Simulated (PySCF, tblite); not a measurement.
# C6H5O radical: changes of charge, EPR parameters, electronic excitations, NMR shifts, part 2 of 4

tblite 0.8.0 and PySCF 2.14.0. Atoms count from 0. The steps go on from the part before.

## (14) Single point (C₆H₅O+ (triplet)): wB97X-D3(BJ)/ma-def2-TZVP

Geometry: PBE0-D3(BJ)/ma-def2-SVP, that of another charge or spin state.

Job settings and geometry (Å):

```
{"job": {"kind": "sp", "xc": "wB97X", "basis": "ma-def2-TZVP", "d3": "d3bj", "grid": 2}, "charge": 1, "multiplicity": 3}
O      2.505693     0.909024     0.123452
C      1.334143     0.484702     0.066025
C      0.281789     1.253472    -0.572694
C     -1.006530     0.771093    -0.635766
C     -1.323615    -0.482366    -0.076289
C     -0.332030    -1.257772     0.556532
C      0.964336    -0.799101     0.633572
H      0.560465     2.220933    -0.996497
H     -1.790253     1.358114    -1.121302
H     -2.348449    -0.856748    -0.134129
H     -0.599137    -2.226855     0.985712
H      1.755413    -1.376217     1.117763
```

Output:

```text
coarse grid: 10704 points
cycle   1  E = -306.4624858429  dE =  2.002e+00  |g| = 6.839e-01  |ddm| = 2.329e+00
cycle   2  E = -305.5406799825  dE =  9.218e-01  |g| = 1.569e+00  |ddm| = 1.593e+00
cycle   3  E = -306.6785934915  dE = -1.138e+00  |g| = 2.056e-01  |ddm| = 1.285e+00
cycle   4  E = -306.7025023684  dE = -2.391e-02  |g| = 7.719e-02  |ddm| = 2.522e-01
cycle   5  E = -306.7071719924  dE = -4.670e-03  |g| = 2.530e-02  |ddm| = 9.253e-02
cycle   6  E = -306.7084172239  dE = -1.245e-03  |g| = 1.892e-02  |ddm| = 3.611e-02
cycle   7  E = -306.7092866203  dE = -8.694e-04  |g| = 1.256e-02  |ddm| = 4.000e-02
cycle   8  E = -306.7096775249  dE = -3.909e-04  |g| = 5.763e-03  |ddm| = 3.444e-02
cycle   9  E = -306.7097690670  dE = -9.154e-05  |g| = 2.330e-03  |ddm| = 1.738e-02
cycle  10  E = -306.7097867700  dE = -1.770e-05  |g| = 1.236e-03  |ddm| = 6.172e-03
cycle  11  E = -306.7097944530  dE = -7.683e-06  |g| = 5.067e-04  |ddm| = 5.133e-03
final grid: 105320 points
cycle  12  E = -306.6930387003  dE = -4.219e-05  |g| = 2.788e-03  |ddm| = 5.213e-02
cycle  13  E = -306.6930381008  dE =  5.995e-07  |g| = 3.280e-03  |ddm| = 4.923e-03
cycle  14  E = -306.6930418765  dE = -3.776e-06  |g| = 3.262e-04  |ddm| = 2.328e-03
cycle  15  E = -306.6930420052  dE = -1.287e-07  |g| = 1.643e-04  |ddm| = 5.609e-04
cycle  16  E = -306.6930420581  dE = -5.297e-08  |g| = 1.025e-04  |ddm| = 2.436e-04
cycle  17  E = -306.6930421099  dE = -5.176e-08  |g| = 5.856e-05  |ddm| = 3.427e-04
cycle  18  E = -306.6930421297  dE = -1.978e-08  |g| = 2.744e-05  |ddm| = 2.427e-04
cycle  19  E = -306.6930421339  dE = -4.209e-09  |g| = 1.464e-05  |ddm| = 1.122e-04
converged SCF energy = -306.6930421339
```

It took 50 s on 1 thread of Arm Neoverse V1, shared host; peak memory 1.1 GiB.

## (15) Geometry optimisation with GFN2-xTB

This step treats C6H5O+ (triplet).

Job settings and geometry (Å):

```
{"job": {"kind": "relax", "xc": "GFN2-xTB", "basis": "xTB"}, "charge": 1, "multiplicity": 3}
O      2.521900     0.902900     0.118200
C      1.323400     0.493400     0.043000
C      0.299200     1.245900    -0.569500
C     -1.009000     0.785700    -0.656400
C     -1.326800    -0.486200    -0.065000
C     -0.343000    -1.259500     0.547800
C      0.964800    -0.793300     0.622600
H      0.571900     2.229900    -0.991500
H     -1.781200     1.351300    -1.122500
H     -2.357800    -0.859400    -0.128800
H     -0.606100    -2.230800     0.978800
H      1.747000    -1.382900     1.117600
```

Output:

```text
step      E/eV     max force
  0    -513.17130    4.391
  1    -513.40137    2.959
  2    -513.46760    0.833
  3    -513.47863    0.378
  4    -513.48498    0.226
  5    -513.48929    0.212
  6    -513.49153    0.139
  7    -513.49240    0.100
  8    -513.49302    0.101
  9    -513.49333    0.056
 10    -513.49346    0.020
 11    -513.49349    0.014
 12    -513.49350    0.013
 13    -513.49352    0.012
 14    -513.49354    0.013
 15    -513.49355    0.009
```

Hardware: 1 thread of Arm Neoverse V1, shared host.

Along the way:

```tsv
step	energy from step 0 (eV)	largest force (eV/Å)
0	0.0000	4.3908
1	-0.2301	2.9593
2	-0.2963	0.8332
3	-0.3073	0.3781
4	-0.3137	0.2258
5	-0.3180	0.2117
6	-0.3202	0.1389
7	-0.3211	0.0995
8	-0.3217	0.1006
9	-0.3220	0.0555
10	-0.3222	0.0200
11	-0.3222	0.0142
12	-0.3222	0.0131
13	-0.3222	0.0115
14	-0.3222	0.0127
15	-0.3223	0.0093
```

Close pairs (by a distance rule), those that changed most:

```tsv
bond	before (Å)	after (Å)	change (Å)
O0–C1	1.269	1.200	-0.069
C1–C2	1.411	1.478	+0.067
C5–C6	1.390	1.350	-0.040
C2–C3	1.390	1.350	-0.039
C3–C4	1.438	1.403	-0.035
C3–H8	1.065	1.087	+0.023
C1–C6	1.456	1.478	+0.022
C2–H7	1.105	1.083	-0.021
```

The next job starts from the end point, and lists it.

## (16) Infrared spectrum with GFN2-xTB

Job settings and geometry (Å):

```
{"job": {"kind": "ir", "xc": "GFN2-xTB", "basis": "xTB"}, "charge": 1, "multiplicity": 3}
O      2.505791     0.899145     0.115394
C      1.377152     0.494858     0.061577
C      0.267725     1.237567    -0.572790
C     -0.991897     0.753616    -0.627193
C     -1.350726    -0.488025    -0.080394
C     -0.336341    -1.234020     0.539130
C      0.940096    -0.800863     0.621633
H      0.569684     2.194831    -0.980415
H     -1.761593     1.346744    -1.114798
H     -2.364386    -0.852962    -0.132837
H     -0.591838    -2.200006     0.967237
H      1.740555    -1.353976     1.097782
```

Output:

```text
mode    cm-1     km/mol
  1     131.2      4.42
  2     340.7      0.01
  3     374.2      2.08
  4     411.4      6.33
  5     454.2      2.32
  6     475.7      1.51
  7     556.5      2.40
  8     688.1    100.29
  9     779.3      1.82
 10     788.9     30.12
 11     796.3      0.04
 12     842.3      0.04
 13     865.2      3.51
 14     875.6     15.10
 15     923.6      1.06
 16    1029.0      8.10
 17    1111.5     25.20
 18    1121.0      8.00
 19    1122.8      2.07
 20    1191.3     15.73
 21    1279.6     48.84
 22    1326.4      4.89
 23    1455.3     11.74
 24    1563.8      4.71
 25    1681.7    221.25
 26    2984.4    169.43
 27    2993.5     96.93
 28    3037.3    171.21
 29    3041.1      7.54
 30    3109.7     28.21
ZPE 223.412  H(298)-E 241.533  G(298)-E 145.243 kJ/mol  S 322.96 J/(mol K)
```

Hardware: 1 thread of Arm Neoverse V1, shared host.

The strongest bands and the atoms that carry them (share of the mass-weighted mode):

```tsv
cm⁻¹	km/mol	atoms
688	100.3	H9 34 %, H10 23 %, H8 23 %
789	30.1	H11 17 %, C6 16 %, C1 16 %, C2 15 %
1280	48.8	C3 13 %, C5 13 %, C6 12 %, C2 12 %
1682	221.2	C1 54 %, O0 39 %
2984	169.4	H8 54 %, H10 38 %
2994	96.9	H10 53 %, H8 37 %
3037	171.2	H7 61 %, H11 30 %
3110	28.2	H9 92 %
```

## (17) Relaxing the molecule at PBE0-D3(BJ)/ma-def2-SVP

This step treats C6H5O+ (triplet).

Settings changed since step 16:

```diff
@@ -1,2 +1,2 @@
-{"job": {"kind": "ir", "xc": "GFN2-xTB", "basis": "xTB"}, "charge": 1, "multiplicity": 3}
+{"job": {"xc": "PBE0", "basis": "ma-def2-SVP", "d3": "d3bj", "grid": 1, "kind": "geom"}, "charge": 1, "multiplicity": 3}
 O      2.505791     0.899145     0.115394
```

Output:

```text
step   0  E = -305.89486038  max force = 0.082906
step   1  E = -305.90873736  max force = 0.009216
step   2  E = -305.91280572  max force = 0.048915
step   3  E = -305.91694259  max force = 0.033601
step   4  E = -305.92207073  max force = 0.025620
step   5  E = -305.92528162  max force = 0.012020
step   6  E = -305.92582917  max force = 0.003347
step   7  E = -305.92588145  max force = 0.000759
step   8  E = -305.92588570  max force = 0.000148
optimisation converged
```

It took 2.5 min on 1 thread of Arm Neoverse V1, shared host.

The steps of the relaxation:

```tsv
step	energy from step 0 (eV)	largest force component (eV/Å)
0	0.0000	4.2632
1	-0.3776	0.4739
2	-0.4883	2.5153
3	-0.6009	1.7278
4	-0.7404	1.3174
5	-0.8278	0.6181
6	-0.8427	0.1721
7	-0.8441	0.0390
8	-0.8442	0.0076
```

Close pairs (by a distance rule), those that changed most:

```tsv
bond	before (Å)	after (Å)	change (Å)
O0–C1	1.200	1.252	+0.052
C1–C2	1.478	1.452	-0.026
C1–C6	1.478	1.452	-0.026
C5–C6	1.350	1.368	+0.018
C2–C3	1.350	1.368	+0.017
C4–H9	1.079	1.093	+0.014
C4–C5	1.403	1.416	+0.013
C3–C4	1.403	1.416	+0.012
```

The final coordinates are the input of the step that follows.

```tsv
at the end point	value
point group (found at 0.08 Å tolerance)	C2v
rotational constants (GHz, main isotopes)	5.375, 2.871, 1.871
⟨S²⟩	2.034
```

## (18) Single point (C₆H₅O radical): wB97X-D3(BJ)/ma-def2-TZVP

Geometry: PBE0-D3(BJ)/ma-def2-SVP, that of another charge or spin state.

Job settings and geometry (Å):

```
{"job": {"kind": "sp", "xc": "wB97X", "basis": "ma-def2-TZVP", "d3": "d3bj", "grid": 2}, "charge": 0, "multiplicity": 2}
O      2.467091     0.899050     0.059037
C      1.291093     0.470423     0.028999
C      0.258563     1.275050    -0.599362
C     -1.015090     0.776368    -0.621570
C     -1.316839    -0.482665    -0.048577
C     -0.305333    -1.260809     0.564716
C      0.988677    -0.820297     0.620878
H      0.538848     2.238712    -1.027817
H     -1.808442     1.365478    -1.090145
H     -2.342539    -0.858247    -0.079661
H     -0.556134    -2.230429     1.003950
H      1.800577    -1.384708     1.082544
```

Output:

```text
coarse grid: 10704 points
cycle   1  E = -306.9009016314  dE =  1.564e+00  |g| = 6.026e-01  |ddm| = 2.406e+00
cycle   2  E = -306.7261552974  dE =  1.747e-01  |g| = 9.553e-01  |ddm| = 1.899e+00
cycle   3  E = -307.0680347788  dE = -3.419e-01  |g| = 4.950e-02  |ddm| = 1.473e+00
cycle   4  E = -307.0709976666  dE = -2.963e-03  |g| = 3.314e-02  |ddm| = 1.690e-01
cycle   5  E = -307.0722745562  dE = -1.277e-03  |g| = 1.688e-02  |ddm| = 5.578e-02
cycle   6  E = -307.0730747906  dE = -8.002e-04  |g| = 9.456e-03  |ddm| = 4.511e-02
cycle   7  E = -307.0734391386  dE = -3.643e-04  |g| = 3.745e-03  |ddm| = 3.862e-02
cycle   8  E = -307.0734768572  dE = -3.772e-05  |g| = 1.479e-03  |ddm| = 1.091e-02
cycle   9  E = -307.0734835585  dE = -6.701e-06  |g| = 6.964e-04  |ddm| = 4.710e-03
final grid: 105320 points
cycle  10  E = -307.0570020368  dE = -4.280e-05  |g| = 3.003e-03  |ddm| = 5.667e-02
cycle  11  E = -307.0570015122  dE =  5.246e-07  |g| = 3.629e-03  |ddm| = 5.944e-03
cycle  12  E = -307.0570061969  dE = -4.685e-06  |g| = 4.089e-04  |ddm| = 2.374e-03
cycle  13  E = -307.0570065194  dE = -3.226e-07  |g| = 2.266e-04  |ddm| = 8.033e-04
cycle  14  E = -307.0570066597  dE = -1.403e-07  |g| = 1.397e-04  |ddm| = 4.156e-04
cycle  15  E = -307.0570067635  dE = -1.039e-07  |g| = 5.135e-05  |ddm| = 5.474e-04
cycle  16  E = -307.0570067738  dE = -1.027e-08  |g| = 2.139e-05  |ddm| = 1.879e-04
cycle  17  E = -307.0570067749  dE = -1.100e-09  |g| = 1.161e-05  |ddm| = 5.777e-05
converged SCF energy = -307.0570067749
```

Wall time 48 s (1 thread of Arm Neoverse V1, shared host); peak memory 1.1 GiB.

## (19) Single point (C6H5O+ (triplet)): wB97X-D3(BJ)/ma-def2-TZVP

Geometry: PBE0-D3(BJ)/ma-def2-SVP.

Settings changed since step 18:

```diff
@@ -1,2 +1,2 @@
-{"job": {"kind": "sp", "xc": "wB97X", "basis": "ma-def2-TZVP", "d3": "d3bj", "grid": 2}, "charge": 0, "multiplicity": 2}
+{"job": {"kind": "sp", "xc": "wB97X", "basis": "ma-def2-TZVP", "d3": "d3bj", "grid": 2}, "charge": 1, "multiplicity": 3}
 O      2.467091     0.899050     0.059037
```

Output:

```text
coarse grid: 10704 points
cycle   1  E = -306.4513873844  dE =  2.014e+00  |g| = 6.930e-01  |ddm| = 2.402e+00
cycle   2  E = -305.5101713513  dE =  9.412e-01  |g| = 1.588e+00  |ddm| = 1.585e+00
cycle   3  E = -306.6732911905  dE = -1.163e+00  |g| = 2.054e-01  |ddm| = 1.287e+00
cycle   4  E = -306.6972985774  dE = -2.401e-02  |g| = 7.731e-02  |ddm| = 2.434e-01
cycle   5  E = -306.7019771169  dE = -4.679e-03  |g| = 2.521e-02  |ddm| = 8.911e-02
cycle   6  E = -306.7032581987  dE = -1.281e-03  |g| = 1.917e-02  |ddm| = 3.722e-02
cycle   7  E = -306.7041411075  dE = -8.829e-04  |g| = 1.279e-02  |ddm| = 4.090e-02
cycle   8  E = -306.7045400280  dE = -3.989e-04  |g| = 5.861e-03  |ddm| = 3.478e-02
cycle   9  E = -306.7046394035  dE = -9.938e-05  |g| = 2.372e-03  |ddm| = 1.819e-02
cycle  10  E = -306.7046592029  dE = -1.980e-05  |g| = 1.290e-03  |ddm| = 6.603e-03
cycle  11  E = -306.7046676436  dE = -8.441e-06  |g| = 5.345e-04  |ddm| = 5.372e-03
final grid: 105320 points
cycle  12  E = -306.6879995412  dE = -4.204e-05  |g| = 2.765e-03  |ddm| = 5.161e-02
cycle  13  E = -306.6879990056  dE =  5.356e-07  |g| = 3.244e-03  |ddm| = 4.972e-03
cycle  14  E = -306.6880027093  dE = -3.704e-06  |g| = 3.313e-04  |ddm| = 2.242e-03
cycle  15  E = -306.6880028543  dE = -1.450e-07  |g| = 1.698e-04  |ddm| = 5.969e-04
cycle  16  E = -306.6880029167  dE = -6.233e-08  |g| = 1.094e-04  |ddm| = 2.627e-04
cycle  17  E = -306.6880029818  dE = -6.511e-08  |g| = 6.277e-05  |ddm| = 3.896e-04
cycle  18  E = -306.6880030074  dE = -2.566e-08  |g| = 3.212e-05  |ddm| = 2.739e-04
cycle  19  E = -306.6880030147  dE = -7.297e-09  |g| = 2.066e-05  |ddm| = 1.366e-04
converged SCF energy = -306.6880030147
```

It took 50 s on 1 thread of Arm Neoverse V1, shared host; peak memory 1.1 GiB.

## (20) Single point (C6H5O+ (triplet)): wB97X-D3(BJ)/ma-def2-TZVP in water

Geometry: PBE0-D3(BJ)/ma-def2-SVP.

Settings changed since step 19:

```diff
@@ -1,2 +1,2 @@
-{"job": {"kind": "sp", "xc": "wB97X", "basis": "ma-def2-TZVP", "d3": "d3bj", "grid": 2}, "charge": 1, "multiplicity": 3}
+{"job": {"kind": "sp", "xc": "wB97X", "basis": "ma-def2-TZVP", "d3": "d3bj", "grid": 2, "solvent": "water"}, "charge": 1, "multiplicity": 3}
 O      2.467091     0.899050     0.059037
```

Output:

```text
final grid: 105320 points
cycle   1  E = -306.7874912054  dE = -2.355e-03  |g| = 4.031e-02  |ddm| = 3.324e-01
cycle   2  E = -306.7876334071  dE = -1.422e-04  |g| = 4.420e-02  |ddm| = 1.236e-01
cycle   3  E = -306.7883625805  dE = -7.292e-04  |g| = 7.004e-03  |ddm| = 2.639e-02
cycle   4  E = -306.7884601941  dE = -9.761e-05  |g| = 3.491e-03  |ddm| = 3.907e-02
cycle   5  E = -306.7884874660  dE = -2.727e-05  |g| = 1.917e-03  |ddm| = 1.313e-02
cycle   6  E = -306.7885011089  dE = -1.364e-05  |g| = 8.496e-04  |ddm| = 7.468e-03
cycle   7  E = -306.7885045776  dE = -3.469e-06  |g| = 3.880e-04  |ddm| = 3.793e-03
cycle   8  E = -306.7885051420  dE = -5.644e-07  |g| = 1.896e-04  |ddm| = 1.234e-03
cycle   9  E = -306.7885053162  dE = -1.742e-07  |g| = 9.559e-05  |ddm| = 8.840e-04
cycle  10  E = -306.7885053524  dE = -3.622e-08  |g| = 5.345e-05  |ddm| = 3.023e-04
cycle  11  E = -306.7885053687  dE = -1.625e-08  |g| = 3.006e-05  |ddm| = 2.119e-04
cycle  12  E = -306.7885053745  dE = -5.871e-09  |g| = 1.776e-05  |ddm| = 1.253e-04
converged SCF energy = -306.7885053745
```

Run time: 36 s. Hardware: 1 thread of Arm Neoverse V1, shared host; peak memory 1.4 GiB.

## (21) Single point (C6H5O−): wB97X-D3(BJ)/ma-def2-TZVP

Geometry: PBE0-D3(BJ)/ma-def2-SVP, that of another charge or spin state.

Job settings and geometry (Å):

```
{"job": {"kind": "sp", "xc": "wB97X", "basis": "ma-def2-TZVP", "d3": "d3bj", "grid": 2}, "charge": -1, "multiplicity": 1}
O      2.505693     0.909024     0.123452
C      1.334143     0.484702     0.066025
C      0.281789     1.253472    -0.572694
C     -1.006530     0.771093    -0.635766
C     -1.323615    -0.482366    -0.076289
C     -0.332030    -1.257772     0.556532
C      0.964336    -0.799101     0.633572
H      0.560465     2.220933    -0.996497
H     -1.790253     1.358114    -1.121302
H     -2.348449    -0.856748    -0.134129
H     -0.599137    -2.226855     0.985712
H      1.755413    -1.376217     1.117763
```

Output:

```text
coarse grid: 10704 points
cycle   1  E = -306.9749679144  dE =  1.489e+00  |g| = 8.876e-01  |ddm| = 3.313e+00
cycle   2  E = -306.8328593059  dE =  1.421e-01  |g| = 1.303e+00  |ddm| = 1.029e+02
cycle   3  E = -307.1489341891  dE = -3.161e-01  |g| = 1.070e-01  |ddm| = 9.913e+01
cycle   4  E = -307.1515941146  dE = -2.660e-03  |g| = 5.177e-02  |ddm| = 1.922e+00
cycle   5  E = -307.1523551157  dE = -7.610e-04  |g| = 7.749e-03  |ddm| = 9.125e-01
cycle   6  E = -307.1524065975  dE = -5.148e-05  |g| = 4.904e-03  |ddm| = 3.298e-01
cycle   7  E = -307.1524201164  dE = -1.352e-05  |g| = 2.144e-03  |ddm| = 1.002e-01
cycle   8  E = -307.1524251117  dE = -4.995e-06  |g| = 5.220e-04  |ddm| = 6.205e-02
final grid: 105320 points
cycle   9  E = -307.1361031536  dE = -4.085e-05  |g| = 4.600e-03  |ddm| = 9.520e-02
cycle  10  E = -307.1361013093  dE =  1.844e-06  |g| = 5.794e-03  |ddm| = 1.778e-02
cycle  11  E = -307.1361071338  dE = -5.824e-06  |g| = 3.851e-04  |ddm| = 1.210e-02
cycle  12  E = -307.1361071798  dE = -4.597e-08  |g| = 1.698e-04  |ddm| = 1.567e-03
cycle  13  E = -307.1361071900  dE = -1.024e-08  |g| = 5.089e-05  |ddm| = 7.858e-04
cycle  14  E = -307.1361071923  dE = -2.328e-09  |g| = 2.437e-05  |ddm| = 5.716e-04
converged SCF energy = -307.1361071923
```

It took 18 s on 1 thread of Arm Neoverse V1, shared host; peak memory 1.2 GiB.

## (22) Optimising the geometry with GFN2-xTB

This step treats C₆H₅O−, `[O-]c1ccccc1`.

Job settings and geometry (Å):

```
{"job": {"kind": "relax", "xc": "GFN2-xTB", "basis": "xTB"}, "charge": -1, "multiplicity": 1}
O      2.521900     0.902900     0.118200
C      1.323400     0.493400     0.043000
C      0.299200     1.245900    -0.569500
C     -1.009000     0.785700    -0.656400
C     -1.326800    -0.486200    -0.065000
C     -0.343000    -1.259500     0.547800
C      0.964800    -0.793300     0.622600
H      0.571900     2.229900    -0.991500
H     -1.781200     1.351300    -1.122500
H     -2.357800    -0.859400    -0.128800
H     -0.606100    -2.230800     0.978800
H      1.747000    -1.382900     1.117600
```

Output:

```text
step      E/eV     max force
  0    -534.44971    2.624
  1    -534.53543    0.885
  2    -534.55832    0.442
  3    -534.57499    0.307
  4    -534.58315    0.309
  5    -534.58591    0.164
  6    -534.58718    0.095
  7    -534.58832    0.100
  8    -534.58890    0.062
  9    -534.58911    0.035
 10    -534.58921    0.028
 11    -534.58931    0.031
 12    -534.58940    0.025
 13    -534.58944    0.012
 14    -534.58945    0.008
```

Step by step:

```tsv
step	energy from step 0 (eV)	largest force (eV/Å)
0	0.0000	2.6238
1	-0.0857	0.8852
2	-0.1086	0.4420
3	-0.1253	0.3067
4	-0.1334	0.3088
5	-0.1362	0.1643
6	-0.1375	0.0948
7	-0.1386	0.1005
8	-0.1392	0.0624
9	-0.1394	0.0346
10	-0.1395	0.0279
11	-0.1396	0.0314
12	-0.1397	0.0252
13	-0.1397	0.0120
14	-0.1397	0.0075
```

Close pairs (by a distance rule), those that changed most:

```tsv
bond	before (Å)	after (Å)	change (Å)
C3–C4	1.438	1.390	-0.048
C3–H8	1.065	1.090	+0.025
C1–C6	1.456	1.432	-0.024
C1–C2	1.411	1.432	+0.021
C2–H7	1.105	1.086	-0.019
C5–C6	1.390	1.372	-0.018
C2–C3	1.390	1.372	-0.017
C4–H9	1.098	1.085	-0.013
```

The end geometry stands in the next job.

## (23) Harmonic vibrations with GFN2-xTB

Job settings and geometry (Å):

```
{"job": {"kind": "ir", "xc": "GFN2-xTB", "basis": "xTB"}, "charge": -1, "multiplicity": 1}
O      2.539722     0.913214     0.120214
C      1.353993     0.487391     0.061562
C      0.293271     1.222444    -0.559778
C     -0.992890     0.748363    -0.624223
C     -1.337149    -0.483464    -0.080527
C     -0.340434    -1.230128     0.536468
C      0.951520    -0.773261     0.609579
H      0.536270     2.189239    -0.990229
H     -1.762238     1.347263    -1.110811
H     -2.356710    -0.851595    -0.135139
H     -0.593408    -2.197472     0.969587
H      1.712275    -1.375086     1.097621
```

Output:

```text
mode    cm-1     km/mol
  1     191.4      6.85
  2     374.2      0.00
  3     436.3      7.28
  4     467.5      0.01
  5     499.8      3.78
  6     588.1      0.39
  7     652.6      4.76
  8     739.1     29.84
  9     797.7     13.47
 10     836.9      0.00
 11     841.4      1.26
 12     905.4      0.01
 13     906.4      0.09
 14     954.4      9.37
 15    1073.0      0.67
 16    1101.4      0.53
 17    1177.5      0.72
 18    1196.0      9.10
 19    1242.0      3.61
 20    1328.1      6.93
 21    1395.1     81.52
 22    1472.8     75.12
 23    1528.6     12.33
 24    1559.7    182.87
 25    1629.7    550.71
 26    2940.3    235.15
 27    2945.0     63.93
 28    2995.2    312.30
 29    3003.0    299.20
 30    3015.0      1.87
ZPE 232.038  H(298)-E 248.667  G(298)-E 157.786 kJ/mol  S 304.82 J/(mol K)
```

Hardware: 1 thread of Arm Neoverse V1, shared host.

The strongest bands and the atoms that carry them (share of the mass-weighted mode):

```tsv
cm⁻¹	km/mol	atoms
1395	81.5	C6 14 %, C2 14 %, O0 11 %, H8 11 %
1473	75.1	C5 24 %, C3 24 %, C6 16 %, C2 16 %
1560	182.9	C1 34 %, O0 18 %, C5 16 %, C3 16 %
1630	550.7	C1 27 %, C2 17 %, C6 17 %, C3 14 %
2940	235.2	H8 47 %, H10 44 %
2945	63.9	H10 43 %, H8 40 %
2995	312.3	H9 67 %, H11 12 %, H7 11 %
3003	299.2	H11 46 %, H7 44 %
```

## (24) Optimising the geometry at PBE0-D3(BJ)/ma-def2-SVP

This step treats C6H5O−, `[O-]c1ccccc1`.

Settings changed since step 23:

```diff
@@ -1,2 +1,2 @@
-{"job": {"kind": "ir", "xc": "GFN2-xTB", "basis": "xTB"}, "charge": -1, "multiplicity": 1}
+{"job": {"xc": "PBE0", "basis": "ma-def2-SVP", "d3": "d3bj", "grid": 1, "kind": "geom"}, "charge": -1, "multiplicity": 1}
 O      2.539722     0.913214     0.120214
```

Output:

```text
step   0  E = -306.34736979  max force = 0.011433
step   1  E = -306.34894584  max force = 0.001225
step   2  E = -306.34895330  max force = 0.000165
optimisation converged
```

Wall time 22 s (1 thread of Arm Neoverse V1, shared host).

Step by step:

```tsv
step	energy from step 0 (eV)	largest force component (eV/Å)
0	0.0000	0.5879
1	-0.0429	0.0630
2	-0.0431	0.0085
```

Close pairs (by a distance rule), those that changed most:

```tsv
bond	before (Å)	after (Å)	change (Å)
C5–C6	1.372	1.388	+0.016
C2–C3	1.372	1.388	+0.016
C1–C6	1.432	1.447	+0.015
C1–C2	1.432	1.447	+0.015
C3–C4	1.390	1.404	+0.014
C4–C5	1.390	1.404	+0.014
C2–H7	1.086	1.095	+0.010
C6–H11	1.086	1.095	+0.010
```

The next job starts from the end point, and lists it.

```tsv
at the end point	value
point group (found at 0.08 Å tolerance)	C2v
rotational constants (GHz, main isotopes)	5.712, 2.686, 1.827
```

[end of part 2 of 4]
